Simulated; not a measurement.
# Cd2P3Cl: one candidate structure, part 3 of 4

Where does Cd2P3Cl go from the start given, ScCo3B2 type (P6/mmm, No. 191)?

DFT PBE, scalar-relativistic, plane waves, PAW. Earlier steps stand in the parts before.

## Step 4: Changing settings: xc r2scan, ecutwfc left out

File input.yaml:

```yaml
crystal:
  lattice:
    - [6.3469103387, 0.0, 0.0]
    - [-3.1734551694, 5.4965855889, 0.0]
    - [0.0, 0.0, 3.8647472008]
  atoms:
    - { symbol: Cd, position: [0.3333333333, 0.6666666667, 0.0] }
    - { symbol: Cd, position: [0.6666666667, 0.3333333333, 0.0] }
    - { symbol: P, position: [0.5, 0.0, 0.5] }
    - { symbol: P, position: [0.5, 0.5, 0.5] }
    - { symbol: P, position: [0.0, 0.5, 0.5] }
    - { symbol: Cl, position: [0.0, 0.0, 0.0] }
kpoints:
  mp_grid: { grid: [6, 6, 10] }
hamiltonian:
  xc: r2scan
scf:
  occupations: { method: gaussian, width: 0.1 }
output:
  forces: true
  eigenvalues: true
  stress: true
relax:
  adjacent_minimum: "off"
  f_tol: 0.01
  max_steps: 80
  cell: { stress_tol: 0.05 }
```

Run with:

```console
> dft run input.yaml --threads 1 --pin off --max-ram 2560MiB --backend cpu --events-out ev --progress --plain --runs-dir out
```

Output:

```text
Warning: RAYON_NUM_THREADS=1 ignored (pool sized by the plan → 1); use --threads N
Engine: dft, aarch64-unknown-linux-gnu
Pseudopotentials: kind: paw
Pseudopotential: Cd, paw, valence charge 20, recommended cutoff 500 eV (meta_gga), Cd.paw
Pseudopotential: P, paw, valence charge 5, recommended cutoff 500 eV (meta_gga), P.paw
Pseudopotential: Cl, paw, valence charge 7, recommended cutoff 500 eV (meta_gga), Cl.paw
Functional definition: r2SCAN
  parameter k0 = 0.174
  parameter k1 = 0.065
  parameter a1 = 4.9479
  exchange = r2scan_x(k0 = k0, k1 = k1, a1 = a1)
  correlation = r2scan_c
Crystal: 6 atoms, lattice volume = 134.827 Å³
Basis set: ecut = 500 eV, 3453 PW (Γ), exchange–correlation on 192×192×120 points (64 copies of the dense FFT grid, shifted against one another)
Bands: 38, of which v1, the nominal top of the filled ones, is band 31 counted from 1 (30 counted from 0)
Symmetry: 24 space group operations
Space group: P6/mmm (ITA 191), of the structure as read, at distance tolerance 5.1e-5 Å
k-points: 42 of 360
Non-local potential: Cd, projectors of the file, l = 0: 3, l = 1: 2, l = 2: 2, l = 3: 1
Non-local potential: P, projectors of the file, l = 0: 2, l = 1: 2, l = 2: 2
Non-local potential: Cl, projectors of the file, l = 0: 2, l = 1: 2, l = 2: 2
PAW form: soft (Blöchl's): semilocal exchange-correlation on the pseudo side does not see the compensation charge
PAW frozen core: Cd, regenerated for the run's functional (the file was generated under x = pbe(κ = 0.804, μ = 0.2195149727645171), c = pbe(β = 0.06672455060314922))
PAW frozen core: P, regenerated for the run's functional (the file was generated under x = pbe(κ = 0.804, μ = 0.2195149727645171), c = pbe(β = 0.06672455060314922))
PAW frozen core: Cl, regenerated for the run's functional (the file was generated under x = pbe(κ = 0.804, μ = 0.2195149727645171), c = pbe(β = 0.06672455060314922))
PAW one-centre angular grid: Cd, 590 points (default); XC on 160 Gauss nodes
PAW one-centre angular grid: P, 302 points (default); XC on 160 Gauss nodes
PAW one-centre angular grid: Cl, 302 points (default); XC on 160 Gauss nodes
Initial density: superposition of atomic densities (neutral atoms: chi_scale 0, normalization atom), corrected by the library's trained network
Initial wavefunctions: pseudopotential atomic-orbital guess
Functional: x = r2scan, c = r2scan; τ floored in thin density (d = 2e-4 eV/Å³)
SCF iter   1: F=—  HF=-19894.353918 eV  |F-HF|=—  |Δ(HF+E_count)|=         —  Δρ=7.63e-3  dr2=8.49e-2  dr2_τ=2.23e-2  ethr=1.77e-3  ⟨swp⟩=9.0  Hψ=7839  notcnv=0  defer=1
preconditioner: auto → Kerker (q_TF=auto, 2.397 Å⁻¹)  [metal: Δε(μ)=0.017 eV  Ē_g=10.090 eV  σ=0.100 eV  W_gap=0.10  n_scr=32 (ndim 8)  ℏωp=21.7 eV  f_vac=0.004  D(μ)=3.96/eV (n_scr^D=32)]
SCF iter   2: F=—  HF=-19894.367680 eV  |F-HF|=—  |Δ(HF+E_count)|=   1.38e-2  Δρ=4.48e-3  dr2=2.33e-2  dr2_τ=1.31e-3  ethr=1.37e-4  ⟨swp⟩=2.0  Hψ=2434  notcnv=0  defer=47
SCF iter   3: F=—  HF=-19894.366749 eV  |F-HF|=—  |Δ(HF+E_count)|=   9.31e-4  Δρ=8.09e-4  dr2=1.06e-3  dr2_τ=9.45e-5  ethr=3.75e-5  ⟨swp⟩=2.0  Hψ=2201  notcnv=0  defer=47
SCF iter   4: F=—  HF=-19894.367034 eV  |F-HF|=—  |Δ(HF+E_count)|=   2.85e-4  Δρ=2.74e-4  dr2=9.98e-5  dr2_τ=7.47e-6  ethr=1.71e-6  ⟨swp⟩=2.0  Hψ=2144  notcnv=0  defer=47
SCF iter   5: F=—  HF=-19894.367130 eV  |F-HF|=—  |Δ(HF+E_count)|=   9.62e-5  Δρ=8.37e-5  dr2=1.88e-5  dr2_τ=1.46e-6  ethr=1.61e-7  ⟨swp⟩=2.0  Hψ=2481  notcnv=0  defer=47
SCF iter   6: F=—  HF=-19894.367136 eV  |F-HF|=—  |Δ(HF+E_count)|=   5.70e-6  Δρ=2.79e-5  dr2=8.95e-7  dr2_τ=9.07e-8  ethr=3.03e-8  ⟨swp⟩=2.0  Hψ=2480  notcnv=0  defer=47
SCF iter   7: F=—  HF=-19894.367136 eV  |F-HF|=—  |Δ(HF+E_count)|=   5.65e-7  Δρ=8.01e-6  dr2=1.16e-7  dr2_τ=2.93e-9  ethr=1.61e-10  ⟨swp⟩=11.9  Hψ=7807  notcnv=0
SCF iter   8: F=-19894.367136 eV  HF=-19894.367136 eV  |F-HF|=5.22e-9  |Δ(HF+E_count)|=   4.38e-8  Δρ=2.14e-6  dr2=1.56e-8  dr2_τ=1.21e-9  ethr=1.61e-10  ⟨swp⟩=4.5  Hψ=5382  notcnv=0
SCF 1 converged in 8 iterations: F = -19894.367136 eV  dr2 = 1.56e-8
relax step   1: F+E_penalty+E_count = -19894.36713627 eV  Δ(F+E_penalty+E_count) = +0.000e0 eV  max|allowed force component| = 3.701e-17 eV/Å  Δτ_max = 0.0000 Å  P = -1.237 GPa  Ω = 134.827 Å³  (8 SCF iters, dr2 threshold 1.00e-7 eV, accepted)
Crystal: 6 atoms, lattice volume = 130.433 Å³
Basis set: ecut = 500 eV, 3327 PW (Γ), exchange–correlation on 192×192×120 points (64 copies of the dense FFT grid, shifted against one another)
Initial density: handed on by an earlier stage of this run
Initial wavefunctions: those handed on with the density
iter 1 solved again at ethr=2.29e-5 eV; its pass at ethr=3.10e-3 eV (dr2=1.42e-2 eV) is discarded
SCF iter   1: F=—  HF=-19894.548561 eV  |F-HF|=—  |Δ(HF+E_count)|=         —  Δρ=3.96e-3  dr2=1.47e-2  dr2_τ=3.46e-1  ethr=2.29e-5  ⟨swp⟩=2.0  Hψ=9788  notcnv=0
preconditioner: auto → Kerker (q_TF=auto, 2.410 Å⁻¹)  [metal: Δε(μ)=0.011 eV  Ē_g=10.078 eV  σ=0.100 eV  W_gap=0.06  n_scr=32 (ndim 8)  ℏωp=22.1 eV  f_vac=0.008  D(μ)=3.55/eV (n_scr^D=26)]
SCF iter   2: F=—  HF=-19894.942780 eV  |F-HF|=—  |Δ(HF+E_count)|=   3.94e-1  Δρ=2.67e-3  dr2=8.10e-3  dr2_τ=4.76e-4  ethr=2.29e-5  ⟨swp⟩=2.4  Hψ=3218  notcnv=0
SCF iter   3: F=—  HF=-19894.944397 eV  |F-HF|=—  |Δ(HF+E_count)|=   1.62e-3  Δρ=1.04e-3  dr2=1.81e-3  dr2_τ=7.53e-5  ethr=1.31e-5  ⟨swp⟩=2.9  Hψ=2987  notcnv=0
SCF iter   4: F=—  HF=-19894.944854 eV  |F-HF|=—  |Δ(HF+E_count)|=   4.57e-4  Δρ=3.26e-4  dr2=1.94e-4  dr2_τ=7.18e-6  ethr=2.92e-6  ⟨swp⟩=2.3  Hψ=2394  notcnv=0
SCF iter   5: F=—  HF=-19894.944868 eV  |F-HF|=—  |Δ(HF+E_count)|=   1.33e-5  Δρ=1.15e-4  dr2=3.76e-5  dr2_τ=4.95e-7  ethr=3.12e-7  ⟨swp⟩=2.2  Hψ=2621  notcnv=0
SCF iter   6: F=—  HF=-19894.944867 eV  |F-HF|=—  |Δ(HF+E_count)|=   2.20e-7  Δρ=4.48e-5  dr2=4.22e-6  dr2_τ=1.11e-7  ethr=6.07e-8  ⟨swp⟩=2.0  Hψ=2452  notcnv=0
SCF iter   7: F=—  HF=-19894.944867 eV  |F-HF|=—  |Δ(HF+E_count)|=   1.58e-7  Δρ=1.40e-5  dr2=6.41e-7  dr2_τ=1.45e-8  ethr=6.81e-9  ⟨swp⟩=2.1  Hψ=2573  notcnv=0
SCF iter   8: F=-19894.944868 eV  HF=-19894.944868 eV  |F-HF|=2.20e-9  |Δ(HF+E_count)|=   5.70e-8  Δρ=5.83e-6  dr2=7.11e-8  dr2_τ=4.40e-9  ethr=9.68e-10  ⟨swp⟩=7.0  Hψ=6228  notcnv=0
SCF 2 converged in 8 iterations: F = -19894.944868 eV  dr2 = 7.11e-8
relax step   2: F+E_penalty+E_count = -19894.94486752 eV  Δ(F+E_penalty+E_count) = -5.777e-1 eV  max|allowed force component| = 1.434e-16 eV/Å  Δτ_max = 0.0000 Å  P = -1.547 GPa  Ω = 130.433 Å³  energy of the carried Pulay correction = +1.134e-3 eV  (8 SCF iters, dr2 threshold 6.00e-7 eV, accepted)
Crystal: 6 atoms, lattice volume = 122.846 Å³
Basis set: ecut = 500 eV, 3111 PW (Γ), exchange–correlation on 192×192×120 points (64 copies of the dense FFT grid, shifted against one another)
iter 1 solved again at ethr=4.69e-5 eV; its pass at ethr=3.10e-3 eV (dr2=2.91e-2 eV) is discarded
SCF iter   1: F=—  HF=-19894.847859 eV  |F-HF|=—  |Δ(HF+E_count)|=         —  Δρ=4.56e-3  dr2=2.91e-2  dr2_τ=5.08e-1  ethr=4.69e-5  ⟨swp⟩=1.7  Hψ=10139  notcnv=0
preconditioner: auto → Kerker (q_TF=auto, 2.434 Å⁻¹)  [metal: Δε(μ)=0.010 eV  Ē_g=10.311 eV  σ=0.100 eV  W_gap=0.06  n_scr=26 (ndim 8)  ℏωp=22.7 eV  f_vac=0.008  D(μ)=2.67/eV (n_scr^D=20)]
SCF iter   2: F=—  HF=-19895.464182 eV  |F-HF|=—  |Δ(HF+E_count)|=   6.16e-1  Δρ=3.21e-3  dr2=2.04e-2  dr2_τ=5.99e-4  ethr=4.69e-5  ⟨swp⟩=2.4  Hψ=3213  notcnv=0
SCF iter   3: F=—  HF=-19895.462322 eV  |F-HF|=—  |Δ(HF+E_count)|=   1.86e-3  Δρ=1.41e-3  dr2=5.00e-3  dr2_τ=1.44e-4  ethr=3.29e-5  ⟨swp⟩=2.5  Hψ=2354  notcnv=0
SCF iter   4: F=—  HF=-19895.461900 eV  |F-HF|=—  |Δ(HF+E_count)|=   4.22e-4  Δρ=4.56e-4  dr2=3.92e-4  dr2_τ=2.16e-5  ethr=8.07e-6  ⟨swp⟩=2.0  Hψ=2168  notcnv=0
SCF iter   5: F=—  HF=-19895.461907 eV  |F-HF|=—  |Δ(HF+E_count)|=   7.75e-6  Δρ=1.65e-4  dr2=4.96e-5  dr2_τ=1.12e-6  ethr=6.32e-7  ⟨swp⟩=2.0  Hψ=2489  notcnv=0  defer=1
SCF iter   6: F=—  HF=-19895.461922 eV  |F-HF|=—  |Δ(HF+E_count)|=   1.41e-5  Δρ=5.70e-5  dr2=4.19e-6  dr2_τ=1.76e-7  ethr=8.00e-8  ⟨swp⟩=2.0  Hψ=2545  notcnv=0  defer=1
SCF iter   7: F=—  HF=-19895.461922 eV  |F-HF|=—  |Δ(HF+E_count)|=   8.40e-7  Δρ=1.92e-5  dr2=7.03e-7  dr2_τ=3.94e-8  ethr=6.76e-9  ⟨swp⟩=2.0  Hψ=2560  notcnv=0  defer=1
SCF iter   8: F=-19895.461922 eV  HF=-19895.461922 eV  |F-HF|=3.28e-8  |Δ(HF+E_count)|=   6.21e-8  Δρ=8.06e-6  dr2=1.68e-7  dr2_τ=3.41e-9  ethr=9.68e-10  ⟨swp⟩=7.5  Hψ=6482  notcnv=0
SCF 3 converged in 8 iterations: F = -19895.461922 eV  dr2 = 1.68e-7
relax step   3: F+E_penalty+E_count = -19895.46192244 eV  Δ(F+E_penalty+E_count) = -5.171e-1 eV  max|allowed force component| = 1.742e-16 eV/Å  Δτ_max = 0.0000 Å  P = -0.103 GPa  Ω = 122.846 Å³  energy of the carried Pulay correction = +3.189e-3 eV  (8 SCF iters, dr2 threshold 6.00e-7 eV, accepted)
[... from here on, the SCF cycles and remarks between the steps are left out ...]
relax step   4: F+E_penalty+E_count = -19895.74480733 eV  Δ(F+E_penalty+E_count) = -2.829e-1 eV  max|allowed force component| = 9.714e-17 eV/Å  Δτ_max = 0.0000 Å  P = +0.059 GPa  Ω = 119.656 Å³  energy of the carried Pulay correction = +4.086e-3 eV  (7 SCF iters, dr2 threshold 6.00e-7 eV, accepted)
relax step   5: F+E_penalty+E_count = -19895.95633781 eV  Δ(F+E_penalty+E_count) = -2.115e-1 eV  max|allowed force component| = 5.089e-17 eV/Å  Δτ_max = 0.0000 Å  P = +0.670 GPa  Ω = 116.233 Å³  energy of the carried Pulay correction = +5.074e-3 eV  (6 SCF iters, dr2 threshold 6.00e-7 eV, accepted)
relax step   6: F+E_penalty+E_count = -19896.04339981 eV  Δ(F+E_penalty+E_count) = -8.706e-2 eV  max|allowed force component| = 8.018e-17 eV/Å  Δτ_max = 0.0000 Å  P = -0.314 GPa  Ω = 116.323 Å³  energy of the carried Pulay correction = +5.041e-3 eV  (6 SCF iters, dr2 threshold 6.00e-7 eV, accepted)
relax step   7: F+E_penalty+E_count = -19896.04548259 eV  Δ(F+E_penalty+E_count) = -2.083e-3 eV  max|allowed force component| = 1.665e-16 eV/Å  Δτ_max = 0.0000 Å  P = +2.430 GPa  Ω = 110.884 Å³  energy of the carried Pulay correction = +6.672e-3 eV  (8 SCF iters, dr2 threshold 6.00e-7 eV, accepted)
relax step   8: F+E_penalty+E_count = -19896.08075690 eV  Δ(F+E_penalty+E_count) = -3.527e-2 eV  max|allowed force component| = 7.401e-17 eV/Å  Δτ_max = 0.0000 Å  P = -0.609 GPa  Ω = 115.703 Å³  energy of the carried Pulay correction = +5.219e-3 eV  (7 SCF iters, dr2 threshold 6.00e-7 eV, accepted)
relax step   9: F+E_penalty+E_count = -19896.08315277 eV  Δ(F+E_penalty+E_count) = -2.396e-3 eV  max|allowed force component| = 1.110e-16 eV/Å  Δτ_max = 0.0000 Å  P = +0.031 GPa  Ω = 114.620 Å³  energy of the carried Pulay correction = +5.541e-3 eV  (6 SCF iters, dr2 threshold 6.00e-7 eV, accepted)
relax step  10: F+E_penalty+E_count = -19896.09925698 eV  Δ(F+E_penalty+E_count) = -1.610e-2 eV  max|allowed force component| = 1.110e-16 eV/Å  Δτ_max = 0.0000 Å  P = +0.220 GPa  Ω = 114.620 Å³  stress off target by 6.26e-1 GPa  SCF on the basis re-selected at this cell (its energy is not comparable with the rows above)  (6 SCF iters)
relax step  11: F+E_penalty+E_count = -19896.10062900 eV  Δ(F+E_penalty+E_count) = -1.372e-3 eV  max|allowed force component| = 1.234e-16 eV/Å  Δτ_max = 0.0000 Å  P = +0.033 GPa  Ω = 114.814 Å³  energy of the carried Pulay correction = -8.054e-5 eV  (5 SCF iters, dr2 threshold 6.00e-7 eV, accepted)
iter 1 solved again at ethr=1.67e-7 eV; its pass at ethr=3.10e-3 eV (dr2=1.04e-4 eV) is discarded
SCF iter   1: F=—  HF=-19896.100727 eV  |F-HF|=—  |Δ(HF+E_count)|=         —  Δρ=1.57e-5  dr2=8.58e-8  dr2_τ=2.48e-7  ethr=1.67e-7  ⟨swp⟩=4.0  Hψ=11272  notcnv=0
preconditioner: auto → LDOS  [metal: Δε(μ)=0.023 eV  Ē_g=10.800 eV  σ=0.100 eV  W_gap=0.13  n_scr=26 (ndim 8)  ℏωp=23.5 eV  f_vac=0.013  D(μ)=5.81/eV (n_scr^D=58)  β→1.0]
SCF iter   2: F=—  HF=-19896.100722 eV  |F-HF|=—  |Δ(HF+E_count)|=   5.46e-6  Δρ=6.40e-6  dr2=3.15e-8  dr2_τ=1.60e-9  ethr=1.38e-10  ⟨swp⟩=3.0  Hψ=3255  notcnv=0
SCF iter   3: F=—  HF=-19896.100722 eV  |F-HF|=—  |Δ(HF+E_count)|=   1.13e-8  Δρ=2.08e-6  dr2=3.07e-9  dr2_τ=2.34e-10  ethr=5.08e-11  ⟨swp⟩=2.0  Hψ=2866  notcnv=0
SCF iter   4: F=—  HF=-19896.100722 eV  |F-HF|=—  |Δ(HF+E_count)|=  4.00e-11  Δρ=4.06e-7  dr2=1.20e-10  dr2_τ=1.12e-11  ethr=4.95e-12  ⟨swp⟩=2.2  Hψ=2738  notcnv=0
SCF iter   5: F=-19896.100722 eV  HF=-19896.100722 eV  |F-HF|=1.09e-11  |Δ(HF+E_count)|=  1.06e-10  Δρ=7.17e-8  dr2=5.27e-12  dr2_τ=1.18e-13  ethr=1.00e-12  ⟨swp⟩=7.3  Hψ=6669  notcnv=0
SCF 12 converged in 5 iterations: F = -19896.100722 eV  dr2 = 5.27e-12
relax step  12: F+E_penalty+E_count = -19896.10072156 eV  Δ(F+E_penalty+E_count) = -9.256e-5 eV  max|allowed force component| = 5.551e-17 eV/Å  Δτ_max = 0.0000 Å  P = +0.033 GPa  Ω = 114.814 Å³  stress off target by 3.73e-2 GPa  SCF on the basis re-selected at this cell (its energy is not comparable with the rows above)  (5 SCF iters)
basis re-selected at this cell: Δ(F+E_penalty+E_count) = -9.256e-5 eV, ΔP = +0.000 GPa vs the last step (what re-selecting the basis moved, of the pressure what is left beyond the Pulay correction that the steps carried, after the strain that the cell walked since its last selection, with what the two solves' SCF thresholds leave and, on support functions, any second-order correction that the steps lacked; it is no measure of the basis error at this ecutwfc). This SCF's stress stands 3.73e-2 GPa from its target on what of the cell is left free (relax.cell.stress_tol is 5.00e-2 GPa) and its largest allowed force component is 5.55e-17 eV/Å (relax.f_tol is 1.00e-2 eV/Å): within both
SCF converged after 5 iterations
Free energy (F): -19896.100722 eV
Harris-Foulkes:  -19896.100722 eV  (|F-HF|=1.09e-11)
Internal energy: -19896.071684 eV  (E = F + TS)
E sigma→0 (E₀):  -19896.086203 eV
Entropy (-TS):   -0.029037 eV (-4.840 meV/atom)
Fermi energy:    10.042789 eV
--- Per-component energies (eV) ---
  E_band       = -935.526207
  E_kinetic    = 1378.261501
  E_local      = -8332.619659  (includes V_loc(G=0)·N_el)
  E_nonlocal   = 196.847961
  E_hartree    = 3865.861965
  E_xc         = -613.796428
  E_vxc        = -818.860515  (∫ρ·V_xc dr)
  E_paw        = -10605.695630  (= ΣΔE_a)
  E_vpaw       = -1141.215076  (= ΣTr[D̂ρ^β])
  E_aug_tail   = 0.000052  (compensation charges beyond the density's cutoff)
  E_vtau       = 50.335762  (kinetic-family band-sum trace: ∫τ·v_τ [+ j·A + Jᵃ·Aᵃ] dr)
  E_ewald      = -5783.392970
  E_core_change = -1.538475  (= ΣΔE_core)
  E_smearing   = -0.029037  (= −TS)
  E_closure    = 0.000000  (closes the sum)
  Σ components = -19896.100722   (vs F -19896.100722, Δ=0.00e0)
--- Forces (eV/Å), atoms counted from 1 ---
  atom   1  Cd     0.00000000    -0.00000000    -0.00000000
  atom   2  Cd    -0.00000000     0.00000000     0.00000000
  atom   3  P      0.00000000     0.00000000     0.00000000
  atom   4  P      0.00000000     0.00000000     0.00000000
  atom   5  P      0.00000000     0.00000000     0.00000000
  atom   6  Cl    -0.00000000    -0.00000000     0.00000000
  max |Σ_I F_I| component: 1.85e-17 eV/Å
--- Stress (GPa, compression-positive) ---
        0.030769      -0.000000       0.000000
       -0.000000       0.030769       0.000000
        0.000000       0.000000       0.037291
  P = ⅓ Tr σ = 0.0329 GPa (0.329 kbar)
--- Band table (eV; the first three rows and the last of 42) ---
  k-point 0: bands = ["-95.7915", "-95.7883", "-55.9665", "-55.9665", "-55.9412", "-55.9412", "-55.9349", "-55.9304", "-6.2160", "-3.9722", "0.4049", "0.4576", "0.4576", "0.4697", "0.4697", "0.6757", "0.6757", "0.7770", "0.9713", "0.9713", "1.8718", "1.8718", "3.4909", "4.3620", "5.4429", "5.4429", "7.2073", "7.3414", "7.3414", "7.5824", "10.5187", "10.5187", "12.8310", "12.9814", "12.9814", "14.0561", "14.1304", "15.4701"]
  k-point 1: bands = ["-95.7915", "-95.7883", "-55.9665", "-55.9665", "-55.9412", "-55.9412", "-55.9349", "-55.9304", "-6.2059", "-3.9652", "0.3480", "0.3480", "0.4440", "0.5295", "0.5295", "0.6775", "0.6775", "0.7510", "0.9668", "0.9668", "1.9605", "1.9605", "3.4328", "4.1728", "5.4815", "5.4815", "7.0194", "7.2859", "7.2859", "8.1091", "10.1951", "10.1951", "12.3245", "13.3778", "13.3778", "14.1589", "14.8562", "15.4749"]
  k-point 2: bands = ["-95.7915", "-95.7883", "-55.9665", "-55.9665", "-55.9412", "-55.9412", "-55.9349", "-55.9304", "-6.1792", "-3.9461", "0.2062", "0.2062", "0.5541", "0.5589", "0.5589", "0.6780", "0.6822", "0.6822", "0.9548", "0.9548", "2.1797", "2.1797", "3.2725", "3.7873", "5.5945", "5.5945", "6.8446", "7.1297", "7.1297", "9.1311", "9.5691", "9.5691", "11.6604", "14.2167", "14.2167", "14.4319", "15.4876", "16.1691"]
  k-point 41: bands = ["-95.7899", "-95.7899", "-55.9686", "-55.9539", "-55.9539", "-55.9392", "-55.9327", "-55.9327", "-6.0323", "-2.3092", "-2.3092", "-0.4003", "0.3260", "0.4922", "0.4922", "0.8311", "0.8311", "0.8697", "0.8697", "1.0235", "1.3180", "2.1504", "3.3844", "3.3844", "6.3823", "7.2468", "7.2468", "7.8091", "7.8091", "8.1661", "9.3885", "12.4388", "12.4388", "12.6430", "13.8234", "13.8234", "15.8069", "16.0622"]
--- Relaxed structure (10 steps of the walk, 10 accepted, 2 SCFs on fresh bases) ---
  F+E_penalty+E_count = -19896.10072156 eV   max|allowed force component| = 5.551e-17 eV/Å   (the final SCF, on the basis selected at the relaxed cell)
  cell:  # Å, volume = 114.8141 Å³
    - [5.162563304841331, 2.348081517787738e-11, 5.367345501610526e-29]
    - [-2.5812816524410005, 4.470910970626199, 1.0221483879218521e-17]
    - [-5.2982074412269835e-33, 7.186907321204556e-18, 4.974320725848818]
  atoms:
    - { symbol: Cd, position: [0.3333333333333333, 0.6666666666666667, 0.0] }
    - { symbol: Cd, position: [0.6666666666666667, 0.3333333333333333, 0.0] }
    - { symbol: P, position: [0.5, 1.549170861981455e-28, 0.5] }
    - { symbol: P, position: [0.5, 0.5, 0.5] }
    - { symbol: P, position: [-4.018704112238052e-19, 0.49999999999999994, 0.5] }
    - { symbol: Cl, position: [1.460684737268543e-34, 5.401793439859124e-35, 1.7168037683295934e-37] }
```

It took 5.5 min on 1 thread of Arm Neoverse V2, shared host; peak memory 0.81 GiB.

```csv
run,ending,energy change,pressure (GPa),gap (eV),force (eV/Å),cycles,time
step 3,converged,-,0.0,0.00,0.00,-,2.3 min
variant,converged,not comparable,0.0,0.00,0.00,-,5.5 min
```

A change of functional puts the total energy on another scale; the final volume goes from 117.25 to 114.81 Å³. The cutoff changed too. Cost: 5.5 min against 2.3 min.

[end of part 3 of 4]
